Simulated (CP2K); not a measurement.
**C2H6BBrSi (SMILES C=CB([SiH3])Br) at GFN1-xTB**

Aim: the vertical singlet–triplet gap of C2H6BBrSi at GFN1-xTB, from 2 runs. 

Program for the calculation: CP2K 2026.2.

1 further run of the same task is left out (set aside as unsound or not needed).

## 1. The structure to begin with

C2H6BBrSi: 11 atoms, total charge 0, spin state singlet. As SMILES, `C=CB([SiH3])Br`. The coordinates come from a GFN2-xTB relaxation. This is one conformer, not always the lowest.

Bond lengths: C1–C2 1.335 Å, C2–B3 1.550 Å, B3–Si4 1.979 Å, B3–Br5 1.890 Å, C1–H6 1.079 Å, C1–H7 1.080 Å, C2–H8 1.087 Å, Si4–H9 1.470 Å, Si4–H10 1.468 Å, Si4–H11 1.471 Å. Some angles: C1–C2–B3 125.7°, C2–B3–Si4 121.5°, C2–B3–Br5 118.2°, Si4–B3–Br5 120.3°, C1–C2–H8 116.7°, B3–C2–H8 117.6°, C2–C1–H6 122.6°, C2–C1–H7 121.7°, B3–Si4–H9 111.2°, B3–Si4–H10 114.1°.

## 2. Energy and gradient at GFN1-xTB

Contents of calc.inp:

```
&GLOBAL
  PROJECT_NAME calc
  RUN_TYPE ENERGY_FORCE
  PRINT_LEVEL MEDIUM
&END GLOBAL

&FORCE_EVAL
  METHOD Quickstep
  &DFT
    &QS
      METHOD XTB
      EPS_DEFAULT 1.0E-10
      &XTB
        GFN_TYPE 1
        CHECK_ATOMIC_CHARGES F
      &END XTB
    &END QS
    &POISSON
      PERIODIC NONE
      POISSON_SOLVER ANALYTIC
    &END POISSON
    &SCF
      SCF_GUESS ATOMIC
      EPS_SCF 1.0E-06
      MAX_SCF 40
      &OT
        MINIMIZER DIIS
        PRECONDITIONER FULL_ALL
      &END OT
      &OUTER_SCF
        EPS_SCF 1.0E-06
        MAX_SCF 8
      &END OUTER_SCF
    &END SCF
    &PRINT
      &MOMENTS
        PERIODIC F
        REFERENCE COM
        MAX_MOMENT 1
      &END MOMENTS
      &MO_CUBES
        NLUMO 5
        NHOMO -1
        WRITE_CUBE F
      &END MO_CUBES
      &HIRSHFELD OFF
      &END HIRSHFELD
    &END PRINT
  &END DFT
  &SUBSYS
    &CELL
      ABC 21.5 20.2 20.1
      PERIODIC NONE
    &END CELL
    &COORD
      UNIT bohr
      C     -3.1675211     2.4604990    -1.6778500
      C     -1.8639503     0.9005490    -0.1827932
      B      0.9037804     0.0402701    -0.6070934
      Si     2.6121495    -2.2901591     1.7673664
      Br     2.6366404     1.2891334    -3.4689702
      H     -5.0985756     2.9909262    -1.2954828
      H     -2.3477013     3.2652011    -3.3650731
      H     -2.8407875     0.1769162     1.4726258
      H      2.6898929    -1.2305708     4.3345782
      H      5.2270958    -2.8972714     1.0704732
      H      1.2489956    -4.7054558     1.9522005
    &END COORD
    &TOPOLOGY
      &CENTER_COORDINATES
      &END CENTER_COORDINATES
    &END TOPOLOGY
  &END SUBSYS
  &PRINT
    &FORCES ON
    &END FORCES
  &END PRINT
&END FORCE_EVAL
```

Run with:

```sh
OMP_NUM_THREADS=1 cp2k.psmp calc.inp > calc.out
```

The program printed:

```text
CP2K| version string:                                       CP2K version 2026.2
 CP2K| Input file name                                                  calc.inp

 GLOBAL| Basis set file name                                           BASIS_SET
 GLOBAL| Potential file name                                           POTENTIAL
 GLOBAL| Coordinate file name                                      __STD_INPUT__
 GLOBAL| Method name                                                        CP2K
 GLOBAL| Project name                                                       calc
 GLOBAL| Run type                                                   ENERGY_FORCE
 GLOBAL| FFT library                                                       FFTW3
 GLOBAL| Diagonalization library                                       ScaLAPACK
 GLOBAL| Global print level                                               MEDIUM
 GLOBAL| Total number of message passing processes                             1
 GLOBAL| Number of threads for this process                                    1
 GLOBAL| CPU model name                                                  UNKNOWN

 CELL| Volume [angstrom^3]:                                          8729.430000
 CELL| Vector a [angstrom]:      21.500     0.000     0.000   |a| =    21.500000
 CELL| Vector b [angstrom]:       0.000    20.200     0.000   |b| =    20.200000
 CELL| Vector c [angstrom]:       0.000     0.000    20.100   |c| =    20.100000
 CELL| Angle (b,c), alpha [degree]:                                    90.000000
 CELL| Angle (a,c), beta  [degree]:                                    90.000000
 CELL| Angle (a,b), gamma [degree]:                                    90.000000
 CELL| Numerically orthorhombic:                                             YES
 CELL| Periodicity                                                          NONE

 GENERATE|  Preliminary Number of Bonds generated:                             0
 GENERATE|  Achieved consistency in connectivity generation.

 xTB| Parameter file                                             xTB1_parameters
 xTB| Basis expansion STO-NG                                                   6
 xTB| Basis expansion STO-NG for Hydrogen                                      4
 xTB| Repulsive pair potential accuracy                               0.1000E-09
 xTB| Repulsive enhancement factor                                      0.000000
 xTB| Halogen interaction potential                                            T
 xTB| Halogen interaction potential cutoff radius                         20.000
 xTB| Nonbonded interactions                                                   F
 xTB| vdW potential type:                                              DFTD3(BJ)
 xTB| D3 Dispersion: Parameter                                         dftd3.dat
 xTB| Huckel constants ks kp kd                        1.850     2.250     2.000
 xTB| Huckel constants ksp k2sh                                  2.080     2.850
 xTB| Mataga-Nishimoto exponent                                            2.000
 xTB| Repulsion potential exponent                                         1.500
 xTB| Coordination number scaling kcn(s) kcn(p) kc     0.006    -0.003    -0.005
 xTB| Electronegativity scaling                                           -0.007
 xTB| Halogen potential scaling kxr kx2                          1.300     0.440
 xTB| SCC mixer:                                                       AUTO
 xTB| tblite accuracy:                                                 1.000E+00
 xTB| tblite SCC mixer damping:                                            0.400
 xTB| tblite SCC mixer iterations:                                           250
 xTB| tblite SCC mixer memory:                                               250
 xTB| tblite SCC mixer solver:                                         GVD
 xTB| tblite SCC mixer omega0:                                         1.000E-02
 xTB| tblite SCC mixer min weight:                                     1.000E+00
 xTB| tblite SCC mixer max weight:                                     1.000E+05
 xTB| tblite SCC mixer weight factor:                                  1.000E-02

 vdW POTENTIAL|                                                   Pair Potential
 vdW POTENTIAL|          DFT-D3 (Version 3.1)
 vdW POTENTIAL|          Potential Form: S. Grimme et al, JCP 132: 154104 (2010)
 vdW POTENTIAL|          BJ Damping: S. Grimme et al, JCC 32: 1456 (2011)
 vdW POTENTIAL|          Cutoff Radius [Bohr]:                             15.00
 vdW POTENTIAL|          s6 Scaling Factor:                               1.0000
 vdW POTENTIAL|          a1 Damping Factor:                               0.6300
 vdW POTENTIAL|          s8 Scaling Factor:                               2.4000
 vdW POTENTIAL|          a2 Damping Factor:                               5.0000
 vdW POTENTIAL|          Cutoff for CN calculation:                   0.1000E-05

 ATOMIC KIND INFORMATION

  1. Atomic kind: C                                     Number of atoms:       2

     Orbital Basis Set                                             Carbon_STO-6G

       Number of orbital shell sets:                                           2
       Number of orbital shells:                                               2
       Number of primitive Cartesian functions:                               12
       Number of Cartesian basis functions:                                    4
       Number of spherical basis functions:                                    4
       Norm type:                                                              2

[... 127 lines left out ...]
 Number of orbital functions:                                                 42
 Number of independent orbital functions:                                     42

 SCF WAVEFUNCTION OPTIMIZATION

  ----------------------------------- OT ---------------------------------------
  Minimizer      : DIIS                : direct inversion
                                         in the iterative subspace
                                         using   7 DIIS vectors
                                         safer DIIS on
  Preconditioner : FULL_ALL            : diagonalization, state selective
  Precond_solver : DEFAULT
  stepsize       :    0.15000000                  energy_gap     :    0.08000000
  eps_taylor     :   0.10000E-15                  max_taylor     :             4
  ----------------------------------- OT ---------------------------------------

  Step     Update method      Time    Convergence         Total energy    Change
  ------------------------------------------------------------------------------
     1 OT DIIS     0.15E+00    0.0     0.03950417       -14.5693797415 -1.46E+01
     2 OT DIIS     0.15E+00    0.0     0.10857167       -14.4822298048  8.71E-02
     3 OT DIIS     0.15E+00    0.0     0.01018837       -14.5933682050 -1.11E-01
[... 8 lines of this table left out ...]
    12 OT DIIS     0.15E+00    0.0     0.00000033       -14.5959199590 -1.17E-10

  *** SCF run converged in    12 steps ***

  Core Hamiltonian energy:                                    -14.77453819788322
  Repulsive potential energy:                                   0.17654224443454
  Electronic energy:                                            0.00617163274381
  DFTB3 3rd order energy:                                       0.00034047774826
  Dispersion energy:                                           -0.00443611604926
  Correction for halogen bonding:                               0.00000000000000

  Total energy:                                               -14.59591995900588

  outer SCF iter =    1 RMS gradient =   0.33E-06 energy =        -14.5959199590
  outer SCF loop converged in   1 iterations or   12 steps

 MULLIKEN POPULATION ANALYSIS

  # Atom   Element   Kind        Atomic population                    Net charge
       1     C          1                 4.015100                     -0.015100
       2     C          1                 4.110594                     -0.110594
       3     B          2                 2.844566                      0.155434
[... 7 lines of this table left out ...]
      11     H          5                 1.072837                     -0.072837
 # Total charge                          28.000000                      0.000000

 TB_DIPOLE| Dipole type                                             non-periodic
 TB_DIPOLE| Ref. Point [Bohr]      21.81039291      20.32407122      16.86446864
 TB_DIPOLE| Moment [a.u.]          -0.40097782       0.25548374      -0.13100773
 TB_DIPOLE| Moment [Debye]         -1.01918386       0.64937484      -0.33298840
 TB_DIPOLE| Derivative [a.u.]       0.00000000       0.00000000       0.00000000

 -------------------------------------------------------------------------------
 ----                             MULTIGRID INFO                            ----
 -------------------------------------------------------------------------------
 total grid count     :          5852              cutoff [a.u.]            1.00

 PW_GRID| Information for grid number                                          2
 PW_GRID| Cutoff [a.u.]                                                      1.0
 PW_GRID| spherical cutoff:                                                   NO
 PW_GRID|   Bounds   1            -10       9                Points:          20
 PW_GRID|   Bounds   2             -9       8                Points:          18
 PW_GRID|   Bounds   3             -9       8                Points:          18
 PW_GRID| Volume element (a.u.^3)   9.091         Volume (a.u.^3)     58909.1144
 PW_GRID| Grid span                                                    FULLSPACE

 POISSON| Solver                                                        ANALYTIC
 POISSON| Periodicity                                                       NONE

  Eigenvalues of the occupied subspace spin            1
 ---------------------------------------------
      -0.72261701     -0.65283443     -0.64214303     -0.60399968
      -0.57561333     -0.54065126     -0.51775883     -0.48039812
      -0.47874094     -0.47124076     -0.46759323     -0.45941231
      -0.45281998     -0.41199416
 Fermi Energy [eV] :  -11.210931

 ENERGY| Total FORCE_EVAL ( QS ) energy [hartree]            -14.595919959012473

 FORCES| Atomic forces [hartree/bohr]
 FORCES|   Atom     x               y               z               |f|
 FORCES|      1  1.50156723E-03 -1.95109684E-03  1.21718284E-03   2.74645537E-03
 FORCES|      2 -5.95278742E-03  4.11257126E-03 -2.36166776E-03   7.61093917E-03
 FORCES|      3 -1.93565936E-02 -1.42669365E-02  3.28739134E-02   4.07298094E-02
[... 8 lines of this table left out ...]
 FORCES| Sum     3.83373888E-16  1.38344197E-16 -5.33427469E-17
 FORCES| Total atomic force                                       4.11047569E-16

 MEMORY| Estimated peak process memory [MiB]                                 155

 -------------------------------------------------------------------------------
 ----                             MULTIGRID INFO                            ----
 -------------------------------------------------------------------------------
 total grid count     :         15318              cutoff [a.u.]            1.00

 -------------------------------------------------------------------------------
 -                                                                             -
 -                                T I M I N G                                  -
 -                                                                             -
 -------------------------------------------------------------------------------
 SUBROUTINE                       CALLS  ASD         SELF TIME        TOTAL TIME
                                MAXIMUM       AVERAGE  MAXIMUM  AVERAGE  MAXIMUM
 CP2K                                 1  1.0    0.004    0.004    0.160    0.160
 qs_forces                            1  2.0    0.000    0.000    0.101    0.101
 qs_energies                          1  3.0    0.000    0.000    0.099    0.099
 scf_env_do_scf                       1  4.0    0.000    0.000    0.088    0.088
 scf_env_do_scf_inner_loop           12  5.0    0.000    0.000    0.084    0.084
 qs_scf_new_mos                      12  6.0    0.000    0.000    0.078    0.078
 qs_scf_loop_do_ot                   12  7.0    0.000    0.000    0.078    0.078
 ot_scf_mini                         12  8.0    0.000    0.000    0.075    0.075
 dbcsr_multiply_generic             356 11.2    0.005    0.005    0.073    0.073
 ot_mini                             12  9.0    0.000    0.000    0.055    0.055
 qs_init_subsys                       1  2.0    0.002    0.002    0.054    0.054
 qs_dispersion_pairpot_init           1  3.0    0.046    0.046    0.046    0.046
 qs_ot_get_derivative                12 10.0    0.000    0.000    0.046    0.046
 qs_ot_get_derivative_taylor         11 11.0    0.000    0.000    0.035    0.035
 make_m2s                           712 12.2    0.002    0.002    0.032    0.032
 -------------------------------------------------------------------------------

 -------------------------------------------------------------------------------
```

Wall time 0.34 s (1 thread of Arm Neoverse V2, shared host).

(Continued in part 2 of 2.)
